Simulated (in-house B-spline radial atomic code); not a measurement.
**Rf⁴⁰⁺: excited configurations**

Aim: the energies of several excited configurations of Rf⁴⁰⁺ above a reference configuration, each from its own self-consistent run.

Method: Dirac-Hartree-Fock, average of configuration, Fermi nucleus, basis-set limit. Code: in-house B-spline radial atomic code version 1.

### 1 The atom as given

* element: rutherfordium (Z = 104)
* charge: +40
* electrons: 64
* configuration: [Kr] 4d10 4f14 5s2 5p2
* Hamiltonian: Dirac-Coulomb
* nucleus: Fermi, rms radius 5.953 fm

The outer shells:

[Kr] 4d10 4f14 5s2 5p2
```
[Kr] core
4d [↑↓][↑↓][↑↓][↑↓][↑↓]
4f [↑↓][↑↓][↑↓][↑↓][↑↓][↑↓][↑↓]
5s [↑↓]
5p [↑ ][↑ ][  ]
```

The boxes draw the filling by Hund's rule, which heavy ions in jj coupling don't follow; these runs average over all states of the configuration.

The configuration is taken from the isoelectronic series, and need not be the lowest at this charge.

The run's settings:

```ini
Z = 104
electrons = 64.0
configuration = [Kr] 4d10 4f14 5s2 5p2
hamiltonian = dirac
method = hf
spin_polarised = False
nucleus = fermi
rms_radius = 5.953235317554127
mass_number = 267
atomic_mass = 267.121787
speed_of_light = 137.035999084
```

The reference is known from an earlier run: -37876.388938 hartree in all. Up to eight levels, counted from the top:

| orbital | occupation | energy (eV) | <r> (bohr) |
| --- | --- | --- | --- |
| 4p3/2 | 4 | -2928.45 | 0.2922 |
| 4d3/2 | 4 | -2592.76 | 0.2837 |
| 4d5/2 | 6 | -2505.32 | 0.2940 |
| 4f5/2 | 6 | -2069.38 | 0.2722 |
| 4f7/2 | 8 | -2044.32 | 0.2770 |
| 5s1/2 | 2 | -1760.99 | 0.4889 |
| 5p1/2 | 0.666667 | -1667.54 | 0.4942 |
| 5p3/2 | 1.33333 | -1502.29 | 0.5484 |

### 2 [Kr] 4d10 4f13 5s2 5p2 9f1

The settings differ from step 1 so:

```diff
@@ -2,3 +2,3 @@
 electrons = 64.0
-configuration = [Kr] 4d10 4f14 5s2 5p2
+configuration = [Kr] 4d10 4f13 5s2 5p2 9f1
 hamiltonian = dirac
```

From the run's result record (rounded, not every field):

```text
status: converged
iterations: 9
energy [hartree]: {"total": -37812.683013, "kinetic": 50372.5032856, "nuclear": -97769.6132668, "coulomb": 10106.8562498, "exact_exchange": -522.42928155}
breit [hartree]: {"gaunt": 65.66254, "retardation": -6.750422, "frequency_dependence": -1.807529}
qed [hartree]: {"self_energy": 59.25618, "uehling": -18.24359, "wichmann_kroll": 1.096276}
recoil [hartree]: 0.04138494
total_with_corrections [hartree]: -37713.4281791
orbitals [hartree, bohr; first row names the columns]:
  - ["name", "occ", "eps", "<r>"]
  - ["1s1/2", 2.0, -5864.4565, 0.011244]
  - ["2s1/2", 2.0, -1202.5707, 0.046225]
  - ["2p1/2", 2.0, -1166.1722, 0.03667]
  - ["2p3/2", 4.0, -901.50841, 0.048635]
  - ["3s1/2", 2.0, -358.06781, 0.12107]
  - ["3p1/2", 2.0, -341.29672, 0.11285]
  - ["3p3/2", 4.0, -277.58397, 0.13395]
  - ["3d3/2", 4.0, -252.03462, 0.11478]
  - ["3d5/2", 6.0, -240.25294, 0.12076]
  - ["4s1/2", 2.0, -136.13198, 0.25806]
  - ["4p1/2", 2.0, -128.1657, 0.25454]
  - ["4p3/2", 4.0, -109.82849, 0.29102]
  - ["4d3/2", 4.0, -97.498387, 0.28223]
  - ["4d5/2", 6.0, -94.247735, 0.29238]
  - ["4f5/2", 5.5714, -78.397844, 0.27005]
  - ["4f7/2", 7.4286, -77.462049, 0.27473]
  - ["5s1/2", 2.0, -66.26123, 0.48504]
  - ["5p1/2", 0.66667, -62.812225, 0.48995]
  - ["5p3/2", 1.3333, -56.598406, 0.54323]
  - ["9f5/2", 0.42857, -11.654027, 2.496]
  - ["9f7/2", 0.57143, -11.613514, 2.5053]
sum_r [bohr^k]: {"-1": 940.5176, "1": 15.71033, "2": 11.24867}
energy_minus_base [hartree]: 63.7059255
energy_minus_base_with_corrections [hartree]: 63.6867433
```

Wall time 2.6 s (1 thread, shared host).

energy_minus_base is the energy less that of the reference run.

### 3 [Kr] 4d10 4f14 5s2 5p1 6d1

The settings differ from step 2 so:

```diff
@@ -2,3 +2,3 @@
 electrons = 64.0
-configuration = [Kr] 4d10 4f13 5s2 5p2 9f1
+configuration = [Kr] 4d10 4f14 5s2 5p1 6d1
 hamiltonian = dirac
```

Main fields:

```text
status: converged
iterations: 9
energy [hartree]: {"total": -37850.5590997, "kinetic": 50397.8694577, "nuclear": -97942.1368547, "coulomb": 10220.8201386, "exact_exchange": -527.111841286}
breit [hartree]: {"gaunt": 65.62156, "retardation": -6.743637, "frequency_dependence": -1.802073}
qed [hartree]: {"self_energy": 59.23213, "uehling": -18.23919, "wichmann_kroll": 1.095971}
recoil [hartree]: 0.04138557
total_with_corrections [hartree]: -37751.3529486
orbitals [hartree, bohr; first row names the columns]:
  - ["name", "occ", "eps", "<r>"]
  - ["1s1/2", 2.0, -5862.7122, 0.011244]
  - ["2s1/2", 2.0, -1200.6292, 0.046222]
  - ["2p1/2", 2.0, -1164.2657, 0.036668]
  - ["2p3/2", 4.0, -899.55249, 0.048631]
  - ["3s1/2", 2.0, -356.02371, 0.12109]
  - ["3p1/2", 2.0, -339.25309, 0.11287]
  - ["3p3/2", 4.0, -275.56164, 0.134]
  - ["3d3/2", 4.0, -250.01815, 0.11482]
  - ["3d5/2", 6.0, -238.23729, 0.12081]
  - ["4s1/2", 2.0, -134.44428, 0.25869]
  - ["4p1/2", 2.0, -126.47396, 0.25523]
  - ["4p3/2", 4.0, -108.2658, 0.292]
  - ["4d3/2", 4.0, -95.951551, 0.28335]
  - ["4d5/2", 6.0, -92.73351, 0.29364]
  - ["4f5/2", 6.0, -76.725336, 0.27187]
  - ["4f7/2", 8.0, -75.803235, 0.27664]
  - ["5s1/2", 2.0, -65.087971, 0.48737]
  - ["5p1/2", 0.33333, -61.757801, 0.49263]
  - ["5p3/2", 0.66667, -55.644943, 0.54646]
  - ["6d3/2", 0.4, -31.704528, 0.91015]
  - ["6d5/2", 0.6, -31.175175, 0.92656]
sum_r [bohr^k]: {"-1": 942.1763, "1": 13.92951, "2": 4.98334}
energy_minus_base [hartree]: 25.8298388
energy_minus_base_with_corrections [hartree]: 25.7619738
```

It took 0.82 s on 1 thread, shared host.

### 4 [Kr] 4d9 4f14 5s2 5p2 5f1

The settings differ from step 3 so:

```diff
@@ -2,3 +2,3 @@
 electrons = 64.0
-configuration = [Kr] 4d10 4f14 5s2 5p1 6d1
+configuration = [Kr] 4d9 4f14 5s2 5p2 5f1
 hamiltonian = dirac
```

Main fields:

```text
status: converged
iterations: 9
energy [hartree]: {"total": -37825.4117501, "kinetic": 50380.3715816, "nuclear": -97874.2798213, "coulomb": 10190.6286247, "exact_exchange": -522.132135068}
breit [hartree]: {"gaunt": 65.58565, "retardation": -6.738988, "frequency_dependence": -1.806274}
qed [hartree]: {"self_energy": 59.25007, "uehling": -18.2435, "wichmann_kroll": 1.09627}
recoil [hartree]: 0.04138956
total_with_corrections [hartree]: -37726.2271398
orbitals [hartree, bohr; first row names the columns]:
  - ["name", "occ", "eps", "<r>"]
  - ["1s1/2", 2.0, -5863.447, 0.011244]
  - ["2s1/2", 2.0, -1201.4188, 0.046219]
  - ["2p1/2", 2.0, -1165.0639, 0.036666]
  - ["2p3/2", 4.0, -900.33457, 0.048626]
  - ["3s1/2", 2.0, -356.59847, 0.12105]
  - ["3p1/2", 2.0, -339.85249, 0.11283]
  - ["3p3/2", 4.0, -276.11662, 0.13394]
  - ["3d3/2", 4.0, -250.59725, 0.11488]
  - ["3d5/2", 6.0, -238.80239, 0.12088]
  - ["4s1/2", 2.0, -134.70635, 0.25827]
  - ["4p1/2", 2.0, -126.71265, 0.25476]
  - ["4p3/2", 4.0, -108.42878, 0.29142]
  - ["4d3/2", 3.6, -96.215878, 0.28254]
  - ["4d5/2", 5.4, -92.980597, 0.29271]
  - ["4f5/2", 6.0, -76.978793, 0.27077]
  - ["4f7/2", 8.0, -76.050021, 0.27547]
  - ["5s1/2", 2.0, -65.172803, 0.48665]
  - ["5p1/2", 0.66667, -61.73538, 0.49179]
  - ["5p3/2", 1.3333, -55.584089, 0.54562]
  - ["5f5/2", 0.42857, -42.399021, 0.58468]
  - ["5f7/2", 0.57143, -42.107924, 0.58985]
sum_r [bohr^k]: {"-1": 941.524, "1": 13.80535, "2": 4.621877}
energy_minus_base [hartree]: 50.9771883
energy_minus_base_with_corrections [hartree]: 50.8877826
```

It took 0.82 s on 1 thread, shared host.

### 5 Run with [Kr] 4d10 4f13 5s2 5p2 9d1

The settings differ from step 4 so:

```diff
@@ -2,3 +2,3 @@
 electrons = 64.0
-configuration = [Kr] 4d9 4f14 5s2 5p2 5f1
+configuration = [Kr] 4d10 4f13 5s2 5p2 9d1
 hamiltonian = dirac
```

Main fields:

```text
status: converged
iterations: 9
energy [hartree]: {"total": -37813.5766307, "kinetic": 50373.5715744, "nuclear": -97772.4342959, "coulomb": 10107.7173516, "exact_exchange": -522.431260839}
breit [hartree]: {"gaunt": 65.66592, "retardation": -6.750931, "frequency_dependence": -1.807569}
qed [hartree]: {"self_energy": 59.25634, "uehling": -18.24357, "wichmann_kroll": 1.096275}
recoil [hartree]: 0.04138659
total_with_corrections [hartree]: -37714.3187823
orbitals [hartree, bohr; first row names the columns]:
  - ["name", "occ", "eps", "<r>"]
  - ["1s1/2", 2.0, -5864.4292, 0.011244]
  - ["2s1/2", 2.0, -1202.5488, 0.046225]
  - ["2p1/2", 2.0, -1166.1486, 0.036671]
  - ["2p3/2", 4.0, -901.48723, 0.048635]
  - ["3s1/2", 2.0, -358.0563, 0.12107]
  - ["3p1/2", 2.0, -341.28442, 0.11285]
  - ["3p3/2", 4.0, -277.57262, 0.13395]
  - ["3d3/2", 4.0, -252.02219, 0.11478]
  - ["3d5/2", 6.0, -240.241, 0.12076]
  - ["4s1/2", 2.0, -136.1206, 0.25806]
  - ["4p1/2", 2.0, -128.15439, 0.25453]
  - ["4p3/2", 4.0, -109.81639, 0.29102]
  - ["4d3/2", 4.0, -97.486834, 0.28222]
  - ["4d5/2", 6.0, -94.236076, 0.29237]
  - ["4f5/2", 5.5714, -78.386226, 0.27005]
  - ["4f7/2", 7.4286, -77.450372, 0.27472]
  - ["5s1/2", 2.0, -66.248207, 0.48502]
  - ["5p1/2", 0.66667, -62.79923, 0.48994]
  - ["5p3/2", 1.3333, -56.584857, 0.54322]
  - ["9d3/2", 0.4, -12.603276, 2.3748]
  - ["9d5/2", 0.6, -12.471924, 2.4005]
sum_r [bohr^k]: {"-1": 940.5447, "1": 15.59902, "2": 10.60293}
energy_minus_base [hartree]: 62.8123077
energy_minus_base_with_corrections [hartree]: 62.7961401
```

Run time: 0.94 s. Hardware: 1 thread, shared host.

### 6 Configuration [Kr] 4d10 4f13 5s2 5p2 7p1

The settings differ from step 5 so:

```diff
@@ -2,3 +2,3 @@
 electrons = 64.0
-configuration = [Kr] 4d10 4f13 5s2 5p2 9d1
+configuration = [Kr] 4d10 4f13 5s2 5p2 7p1
 hamiltonian = dirac
```

Main fields:

```text
status: converged
iterations: 9
energy [hartree]: {"total": -37825.3675513, "kinetic": 50387.6527821, "nuclear": -97825.261324, "coulomb": 10134.8091239, "exact_exchange": -522.568133332}
breit [hartree]: {"gaunt": 65.6853, "retardation": -6.753838, "frequency_dependence": -1.80871}
qed [hartree]: {"self_energy": 59.25973, "uehling": -18.24403, "wichmann_kroll": 1.096313}
recoil [hartree]: 0.04139836
total_with_corrections [hartree]: -37726.0913886
orbitals [hartree, bohr; first row names the columns]:
  - ["name", "occ", "eps", "<r>"]
  - ["1s1/2", 2.0, -5863.9346, 0.011244]
  - ["2s1/2", 2.0, -1202.0878, 0.046225]
  - ["2p1/2", 2.0, -1165.6826, 0.036671]
  - ["2p3/2", 4.0, -901.0288, 0.048636]
  - ["3s1/2", 2.0, -357.61802, 0.12107]
  - ["3p1/2", 2.0, -340.84561, 0.11285]
  - ["3p3/2", 4.0, -277.13729, 0.13395]
  - ["3d3/2", 4.0, -251.58164, 0.11479]
  - ["3d5/2", 6.0, -239.80157, 0.12076]
  - ["4s1/2", 2.0, -135.70408, 0.25808]
  - ["4p1/2", 2.0, -127.73798, 0.25455]
  - ["4p3/2", 4.0, -109.40519, 0.29105]
  - ["4d3/2", 4.0, -97.071188, 0.28228]
  - ["4d5/2", 6.0, -93.821889, 0.29244]
  - ["4f5/2", 5.5714, -77.968858, 0.27013]
  - ["4f7/2", 7.4286, -77.033583, 0.2748]
  - ["5s1/2", 2.0, -65.868621, 0.4852]
  - ["5p1/2", 0.66667, -62.420903, 0.48997]
  - ["5p3/2", 1.3333, -56.215011, 0.54331]
  - ["7p1/2", 0.33333, -25.377481, 1.1977]
  - ["7p3/2", 0.66667, -23.785352, 1.2791]
sum_r [bohr^k]: {"-1": 941.0526, "1": 14.46321, "2": 5.969482}
energy_minus_base [hartree]: 51.0213871
energy_minus_base_with_corrections [hartree]: 51.0235338
```

It took 0.89 s on 1 thread, shared host.

Radial density 4πr²n(r) and radial functions P(r) = rR(r):

```
r (bohr)      4πr²n   4f7/2    5p3/2    7p3/2
 0.00132      62.36  0.0000   0.0099   0.0051
 0.00202      94.46  0.0000   0.0210   0.0107
 0.00310      132.4  0.0000   0.0437   0.0224
 0.00476      164.9  0.0000   0.0882   0.0451
 0.00730      175.0  0.0002   0.1691   0.0865
  0.0112      158.7  0.0011   0.2992   0.1529
  0.0172      152.0  0.0050   0.4631   0.2361
  0.0264      189.8  0.0218   0.5588   0.2832
  0.0404      201.1  0.0842   0.3674   0.1813
  0.0620      167.3  0.2820  -0.2512  -0.1376
  0.0952      203.7  0.7613  -0.7588  -0.3794
   0.146      148.6  1.5207  -0.0604   0.0205
   0.224      144.3  2.0268   1.0482   0.5029
   0.344      90.33  1.5618  -0.0979  -0.3102
   0.527      20.58  0.5614  -1.6821  -0.3060
   0.808      2.190  0.0631  -0.7970   0.7950
    1.24      1.196  0.0011  -0.0581  -1.0315
    1.90     0.2058  0.0000  -0.0011  -0.4959
    2.92  6.871e-05  0.0000   0.0000  -0.0096
    4.48  4.263e-10  0.0000   0.0000   0.0000
```

On the record's full grid the radial density has clear maxima near r = 0.0073, 0.033, 0.095, 0.22, 1.2 bohr.

X-ray form factor of the spherical density:

```csv
sinθ/λ (1/Å),f (electrons)
0,64.000
0.1,63.568
0.2,62.355
0.3,60.561
0.4,58.391
0.6,53.351
0.8,47.624
1,41.701
1.4,31.436
1.8,24.036
2.5,16.780
4,10.836
6,6.319
```

### 7 Energies above the reference

| net move | configuration | energy above the reference (eV) | with Breit, QED, recoil (eV) | largest <r> (bohr) |
| --- | --- | --- | --- | --- |
| 5p → 6d | [Kr] 4d10 4f14 5s2 5p1 6d1 | 702.87 | 701.02 | 0.927 |
| 4d → 5f | [Kr] 4d9 4f14 5s2 5p2 5f1 | 1387.16 | 1384.73 | 0.590 |
| 4f → 7p | [Kr] 4d10 4f13 5s2 5p2 7p1 | 1388.36 | 1388.42 | 1.28 |
| 4f → 9d | [Kr] 4d10 4f13 5s2 5p2 9d1 | 1709.21 | 1708.77 | 2.40 |
| 4f → 9f | [Kr] 4d10 4f13 5s2 5p2 9f1 | 1733.53 | 1733.00 | 2.51 |

Quantum defects of the promoted electron, δ = n − ζ/√(−2ε) with ζ = 41 and ε its orbital energy in hartree:

| promotion | δ |
| --- | --- |
| 5p → 6d | 0.825 |
| 4f → 7p | 1.121 |
| 4f → 9d | 0.808 |
| 4f → 9f | 0.499 |

**Reading.** The energies run from 702.87 eV (5p → 6d) to 1733.53 eV (4f → 9f). 2 of them lie more than 2 % above the ionisation threshold that Koopmans' theorem gives (1502.29 eV), where such states can decay by emitting an electron. Two partly filled shells share a symmetry and can mix in the average, which may lower the energy, for: 4f → 7p; 4f → 9f. These are averages over configurations, without correlation, not spectroscopic levels.
